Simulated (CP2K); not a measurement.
# BLYP-D3(BJ)/DZVP-MOLOPT-SR-GTH (core potential) run of BNH3OF (SMILES NB(O)F)

What is the energy change on altering one bond length of BNH3OF at BLYP-D3(BJ)/DZVP-MOLOPT-SR-GTH (core potential)? 

The calculation is run with CP2K 2026.2.

1 further run of the same task is left out (set aside as unsound or not needed). Runs told in other sessions of the task aren't counted.

### Step 1. The system as given

The species is BNH3OF (7 atoms), meant as a singlet with charge 0. SMILES: `NB(O)F`. The shape is that of a PBE0-D4/def2-TZVP optimisation. This is one conformer, not always the lowest.

Bond lengths: N1–B2 1.406 Å, B2–O3 1.363 Å, B2–F4 1.337 Å, N1–H5 1.004 Å, N1–H6 1.003 Å, O3–H7 0.957 Å. Angles: N1–B2–O3 125.7°, N1–B2–F4 118.3°, O3–B2–F4 116.0°, B2–N1–H5 121.1°, B2–N1–H6 124.7°, B2–O3–H7 114.6°, H5–N1–H6 114.2°.

### Step 2. The energy at BLYP-D3(BJ)/DZVP-MOLOPT-SR-GTH (core potential)

Contents of molecule.xyz:

```xyz
7

N     -0.531800     0.753400    -0.032100
B      0.039300    -0.505700    -0.288800
O      1.106300    -1.044300     0.367000
F     -0.494800    -1.258200    -1.256300
H     -1.320400     1.081700    -0.559700
H     -0.210100     1.394300     0.668500
H      1.472700    -0.489200     1.055700
```

Contents of job.inp:

```
&GLOBAL
    PROJECT job
    RUN_TYPE ENERGY
    PRINT_LEVEL MEDIUM
&END GLOBAL

&FORCE_EVAL
    METHOD Quickstep
    &DFT
        BASIS_SET_FILE_NAME BASIS_MOLOPT
        POTENTIAL_FILE_NAME GTH_POTENTIALS
        &QS
            METHOD GPW
            EPS_DEFAULT 1.0E-10
        &END QS
        &MGRID
            CUTOFF 400
            REL_CUTOFF 50
            NGRIDS 4
        &END MGRID
        &POISSON
            PERIODIC NONE
            POISSON_SOLVER MULTIPOLE
        &END POISSON
        &SCF
            SCF_GUESS ATOMIC
            EPS_SCF 1.0E-06
            MAX_SCF 50
            &OT
                MINIMIZER DIIS
                PRECONDITIONER FULL_SINGLE_INVERSE
            &END OT
            &OUTER_SCF
                EPS_SCF 1.0E-06
                MAX_SCF 8
            &END OUTER_SCF
        &END SCF
        &XC
            &XC_FUNCTIONAL BLYP
            &END XC_FUNCTIONAL
            &VDW_POTENTIAL
                POTENTIAL_TYPE PAIR_POTENTIAL
                &PAIR_POTENTIAL
                    TYPE DFTD3(BJ)
                    PARAMETER_FILE_NAME dftd3.dat
                    REFERENCE_FUNCTIONAL BLYP
                    R_CUTOFF 15
                &END PAIR_POTENTIAL
            &END VDW_POTENTIAL
        &END XC
        &PRINT
            &MOMENTS
                PERIODIC F
                REFERENCE COM
                MAX_MOMENT 1
            &END MOMENTS
            &MO_CUBES
                NLUMO 5
                NHOMO -1
                WRITE_CUBE F
            &END MO_CUBES
            &HIRSHFELD OFF
            &END HIRSHFELD
        &END PRINT
    &END DFT
    &SUBSYS
        &CELL
            ABC 9.8 9.7 9.3
            PERIODIC NONE
        &END CELL
        &TOPOLOGY
            COORD_FILE_NAME molecule.xyz
            COORD_FILE_FORMAT XYZ
            &CENTER_COORDINATES
            &END CENTER_COORDINATES
        &END TOPOLOGY
        &KIND N
            BASIS_SET DZVP-MOLOPT-SR-GTH-q5
            POTENTIAL GTH-BLYP-q5
        &END KIND
        &KIND B
            BASIS_SET DZVP-MOLOPT-SR-GTH-q3
            POTENTIAL GTH-BLYP-q3
        &END KIND
        &KIND O
            BASIS_SET DZVP-MOLOPT-SR-GTH-q6
            POTENTIAL GTH-BLYP-q6
        &END KIND
        &KIND F
            BASIS_SET DZVP-MOLOPT-SR-GTH-q7
            POTENTIAL GTH-BLYP-q7
        &END KIND
        &KIND H
            BASIS_SET DZVP-MOLOPT-SR-GTH-q1
            POTENTIAL GTH-BLYP-q1
        &END KIND
    &END SUBSYS
&END FORCE_EVAL
```

Run with:

```console
$ OMP_NUM_THREADS=1 cp2k.psmp job.inp > job.out
```

What it wrote:

```text
CP2K| version string:                                       CP2K version 2026.2
[...]
 GLOBAL| Method name                                                        CP2K
[...]
 GLOBAL| Run type                                                         ENERGY
[...]
 DFT| Spin restricted Kohn-Sham (RKS) calculation                            RKS
 DFT| Multiplicity                                                             1
[...]
 DFT| Charge                                                                   0
[...]
 FUNCTIONAL| BECKE88:
 FUNCTIONAL| LYP:
[...]
 QS| Method:                                                                 GPW
[...]
 QS| Density cutoff [a.u.]:                                                200.0
[...]
 QS| Relative density cutoff [a.u.]:                                        25.0
[...]
                             - Atoms:                                          7
[...]
                             - Spherical basis functions:                     67
[...]
 Number of electrons:                                                         24
[...]
     1 OT DIIS     0.80E-01    0.7     0.20024049       -51.4054760930 -5.14E+01
[...]
    44 OT DIIS     0.80E-01    0.7     0.00000082       -54.9301462536 -2.22E-10
  *** SCF run converged in    44 steps ***
[...]
  Overlap energy of the core charge distribution:               0.00000313657359
  Self energy of the core charge distribution:               -141.50942661817362
  Core Hamiltonian energy:                                     41.31579474263690
  Hartree energy:                                              58.18236672511891
  Exchange-correlation energy:                                -12.91226746367557
  Dispersion energy:                                           -0.00661677604247
  Total energy:                                               -54.93014625356226
[...]
                     Mulliken Population Analysis
 #  Atom  Element  Kind  Atomic population                           Net charge
       1     N        1          5.131110                             -0.131110
       2     B        2          2.712528                              0.287472
       3     O        3          6.228165                             -0.228165
       4     F        4          7.245582                             -0.245582
       5     H        5          0.898008                              0.101992
       6     H        5          0.910441                              0.089559
       7     H        5          0.874166                              0.125834
 # Total charge                             24.000000                  0.000000
[...]
  Dipole moment [Debye]
    X= -0.3336165E-01 Y=  0.2939392E+01 Z=  0.1817430E+01  Total=      3.4560362
[...]
 HOMO - LUMO gap [eV] :    7.933445
 ENERGY| Total FORCE_EVAL ( QS ) energy [hartree]            -54.930146253562263
[...]
```

Run time: 32 s. Hardware: 1 thread of Arm Neoverse V2, shared host; peak memory 0.75 GiB.

### Step 3. The distorted shape

Contents of qs.inp:

```
&FORCE_EVAL
  METHOD Quickstep
  &DFT
    BASIS_SET_FILE_NAME BASIS_MOLOPT
    POTENTIAL_FILE_NAME GTH_POTENTIALS
    &QS
      METHOD GPW
      EPS_DEFAULT 1.0E-10
    &END QS
    &MGRID
      CUTOFF 400
      REL_CUTOFF 50
      NGRIDS 4
    &END MGRID
    &POISSON
      PERIODIC NONE
      POISSON_SOLVER MULTIPOLE
    &END POISSON
    ! SCF settings
    &SCF
      SCF_GUESS ATOMIC
      EPS_SCF 1.0E-06
      MAX_SCF 40
      &OT
        MINIMIZER DIIS
        PRECONDITIONER FULL_ALL
      &END OT
      &OUTER_SCF
        EPS_SCF 1.0E-06
        MAX_SCF 10
      &END OUTER_SCF
    &END SCF
    &XC
      &XC_FUNCTIONAL BLYP
      &END XC_FUNCTIONAL
      &VDW_POTENTIAL
        POTENTIAL_TYPE PAIR_POTENTIAL
        &PAIR_POTENTIAL
          TYPE DFTD3(BJ)
          PARAMETER_FILE_NAME dftd3.dat
          REFERENCE_FUNCTIONAL BLYP
          R_CUTOFF 15
        &END PAIR_POTENTIAL
      &END VDW_POTENTIAL
    &END XC
    ! extra output
    &PRINT
      &MOMENTS
        PERIODIC F
        REFERENCE COM
        MAX_MOMENT 1
      &END MOMENTS
      &MO_CUBES
        NLUMO 1
        NHOMO -1
        WRITE_CUBE F
      &END MO_CUBES
      &HIRSHFELD OFF
      &END HIRSHFELD
    &END PRINT
  &END DFT
  &SUBSYS
    ! box in angstrom
    &CELL
      ABC 10.2 10.7 9.3
      PERIODIC NONE
    &END CELL
    &COORD
      N     -0.988700     1.760725     0.173269
      B      0.039300    -0.505700    -0.288800
      O      1.106300    -1.044300     0.367000
      F     -0.494800    -1.258200    -1.256300
      H     -1.777300     2.089025    -0.354331
      H     -0.667000     2.401625     0.873869
      H      1.472700    -0.489200     1.055700
    &END COORD
    &TOPOLOGY
      &CENTER_COORDINATES
      &END CENTER_COORDINATES
    &END TOPOLOGY
    &KIND N
      BASIS_SET DZVP-MOLOPT-SR-GTH-q5
      POTENTIAL GTH-BLYP-q5
    &END KIND
    &KIND B
      BASIS_SET DZVP-MOLOPT-SR-GTH-q3
      POTENTIAL GTH-BLYP-q3
    &END KIND
    &KIND O
      BASIS_SET DZVP-MOLOPT-SR-GTH-q6
      POTENTIAL GTH-BLYP-q6
    &END KIND
    &KIND F
      BASIS_SET DZVP-MOLOPT-SR-GTH-q7
      POTENTIAL GTH-BLYP-q7
    &END KIND
    &KIND H
      BASIS_SET DZVP-MOLOPT-SR-GTH-q1
      POTENTIAL GTH-BLYP-q1
    &END KIND
  &END SUBSYS
&END FORCE_EVAL
&GLOBAL
  PROJECT qs
  RUN_TYPE ENERGY
  PRINT_LEVEL MEDIUM
&END GLOBAL
```

Run with:

```console
$ OMP_NUM_THREADS=1 cp2k.psmp -i qs.inp > qs.out 2>&1
```

What it wrote (excerpt; [...] marks lines left out):

```text
CP2K| version string:                                       CP2K version 2026.2
[...]
 GLOBAL| Method name                                                        CP2K
[...]
 GLOBAL| Run type                                                         ENERGY
[...]
 DFT| Spin restricted Kohn-Sham (RKS) calculation                            RKS
 DFT| Multiplicity                                                             1
[...]
 DFT| Charge                                                                   0
[...]
 FUNCTIONAL| BECKE88:
 FUNCTIONAL| LYP:
[...]
 QS| Method:                                                                 GPW
[...]
 QS| Density cutoff [a.u.]:                                                200.0
[...]
 QS| Relative density cutoff [a.u.]:                                        25.0
[...]
                             - Atoms:                                          7
[...]
                             - Spherical basis functions:                     67
[...]
 Number of electrons:                                                         24
[...]
     1 OT DIIS     0.15E+00    0.8     0.31612164       -50.7291238249 -5.07E+01
[...]
     5 OT DIIS     0.15E+00    0.9     0.00000034       -54.7524649590 -5.54E-11
  *** SCF run converged in     5 steps ***
[...]
  Overlap energy of the core charge distribution:               0.00000208722131
  Self energy of the core charge distribution:               -141.50942661817362
  Core Hamiltonian energy:                                     40.63849916279936
  Hartree energy:                                              58.79151996642949
  Exchange-correlation energy:                                -12.66708664443371
  Dispersion energy:                                           -0.00597291282503
  Total energy:                                               -54.75246495898222
[...]
                     Mulliken Population Analysis
 #  Atom  Element  Kind  Atomic population                           Net charge
       1     N        1          5.473667                             -0.473667
       2     B        2          2.560849                              0.439151
       3     O        3          6.144555                             -0.144555
[...]
  Dipole moment [Debye]
    X=  0.1688411E+01 Y= -0.4765170E+00 Z=  0.1275453E+01  Total=      2.1690043
[...]
 HOMO - LUMO gap [eV] :    0.894453
 ENERGY| Total FORCE_EVAL ( QS ) energy [hartree]            -54.752464958982216
[...]
```

Wall time 41 s (1 thread of Arm Neoverse V2, shared host); peak memory 0.85 GiB.

### Step 4. Results

Level: BLYP-D3(BJ)/DZVP-MOLOPT-SR-GTH (core potential).

| quantity | value |
| --- | --- |
| first shape: total energy | -54.93015 Eh |
| first shape: dipole moment | 3.46 D |
| first shape: HOMO energy | -6.50 eV |
| first shape: LUMO energy | 1.43 eV |
| first shape: HOMO–LUMO gap | 7.93 eV |
| first shape: dispersion energy | -17.37 kJ/mol |
| distorted shape: total energy | -54.75246 Eh |
| distorted shape: dipole moment | 2.17 D |
| distorted shape: HOMO energy | -4.28 eV |
| distorted shape: LUMO energy | -3.39 eV |
| distorted shape: HOMO–LUMO gap | 0.89 eV |
| distorted shape: dispersion energy | -15.68 kJ/mol |
| energy change with the N1–B2 bond stretched from 1.406 to 2.531 Å | 4.835 eV |

With the N1–B2 bond stretched from 1.406 to 2.531 Å the energy rises by 4.83 eV (467 kJ/mol). The first shape isn't relaxed at this level, so the change isn't measured from a minimum. A restricted reference can't describe the breaking bond well at this length.
